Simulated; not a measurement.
A first try at a rigid scan of one bond length of C2H5BO, SMILES CBC=O, using the Python package of the program (0.2.0).

`c2h5bo.xyz`
```text
9

C    -0.45640    0.74590   -0.79050
B    -0.00650   -0.60110   -0.21650
C     0.62090   -0.68410    1.18830
O     0.86540    0.32750    1.88030
H    -0.93340    0.62690   -1.83040
H    -1.28230    1.23350   -0.13660
H     0.37600    1.49780   -0.86940
H    -0.08760   -1.56470   -0.86530
H     0.99240   -1.62800    1.62300
```

The script, `c2h5bo.py`:
```python
"""Stretching a bond of C2H5BO, the rest held rigid."""

import dft as az
import numpy as np

config = {
    "xc": "hf",
}

mol = az.Crystal.molecule_from_extxyz("c2h5bo.xyz")

symbols = [site.symbol for site in mol.cartesian_sites]
start = np.array([site.position_ang for site in mol.cartesian_sites])
axis = (start[7] - start[1]) / np.linalg.norm(start[7] - start[1])
moving = [7]
lengths, energies = [1.025, 1.071, 1.118, 1.164, 1.211, 1.258, 1.304, 1.374], []
for length in lengths:
    xyz = start.copy()
    xyz[moving] += (length - np.linalg.norm(start[7] - start[1])) * axis
    point = az.Crystal.molecule()
    for symbol, place in zip(symbols, xyz):
        point = point.atom(symbol, place.tolist())
    base = point.calculation().functional(config["xc"])
    rep = base.run(threads=1, backend="cpu").report
    energies.append(rep["free_energy_ev"])
    print(f"r = {length:6.3f} A  E = {energies[-1]:.5f} eV  <S^2> = {abs(rep['mean_field']['state']['spin_squared']):.3f}")

# quartic fit about the minimum
fit = np.polynomial.Polynomial.fit(lengths, np.array(energies) - min(energies), 4).convert()
roots = [r.real for r in fit.deriv().roots() if abs(r.imag) < 1e-9 and fit.deriv(2)(r.real) > 0]
r_e = min(roots, key=lambda r: abs(r - lengths[int(np.argmin(energies))]))
print(f"minimum of the fit at {r_e:.4f} A, force constant {fit.deriv(2)(r_e):.2f} eV/A^2")
```

Output of `python c2h5bo.py`:
```text
Traceback (most recent call last):
  File "c2h5bo.py", line 24, in <module>
    rep = base.run(threads=1, backend="cpu").report
          ~~~~~~~~^^^^^^^^^^^^^^^^^^^^^^^^^^
  ...
dft.RefusalError: crystal.periodic: [false, false, false] — plane waves serve no molecule in free space; run it in a periodic box (the manual's SCF settings, § Molecules in a box). Leave crystal.periodic out and type crystal.lattice, kpoints, scf.occupations.method, an open shell's moments and, for an ion, output.charged_corrections. Or set basis.gaussian
```
(Library frames cut from the traceback.)

Why does it end like this?

The fault: no basis is stated. Mended:

```diff
--- before
+++ after
@@ -6,2 +6,3 @@
 config = {
+    "basis": "def2-SVP",
     "xc": "hf",
@@ -22,3 +23,5 @@
         point = point.atom(symbol, place.tolist())
-    base = point.calculation().functional(config["xc"])
+    base = point.calculation()
+    base = base.basis(gaussian=config["basis"])
+    base = base.functional(config["xc"])
     rep = base.run(threads=1, backend="cpu").report
```

After the fix:

Output of `python c2h5bo.py`:
```text
r =  1.025 A  E = -4843.43216 eV  <S^2> = 0.000
r =  1.071 A  E = -4843.69346 eV  <S^2> = 0.000
r =  1.118 A  E = -4843.85897 eV  <S^2> = 0.000
r =  1.164 A  E = -4843.94109 eV  <S^2> = 0.000
r =  1.211 A  E = -4843.95957 eV  <S^2> = 0.000
r =  1.258 A  E = -4843.92525 eV  <S^2> = 0.000
r =  1.304 A  E = -4843.85104 eV  <S^2> = 0.000
r =  1.374 A  E = -4843.67949 eV  <S^2> = 0.000
minimum of the fit at 1.2021 A, force constant 24.80 eV/A^2
```

Reading the output:
- Total energies depend on the basis set; only differences at equal settings carry meaning.
- The rest of the molecule is held rigid at a force-field or estimated start geometry, and the basis set is modest; single-reference methods fail as a bond breaks.
- Hartree-Fock leaves correlation out, so bond, atomisation and ionisation energies come out well too low.
- The orbitals are restricted, so S² is zero by construction.
- Wall time of the script: 3.7 s on 1 thread of Arm Neoverse V1 (shared host), peak memory 0.19 GiB.

(Lines on the test bed's own set-up are left out of the output.)
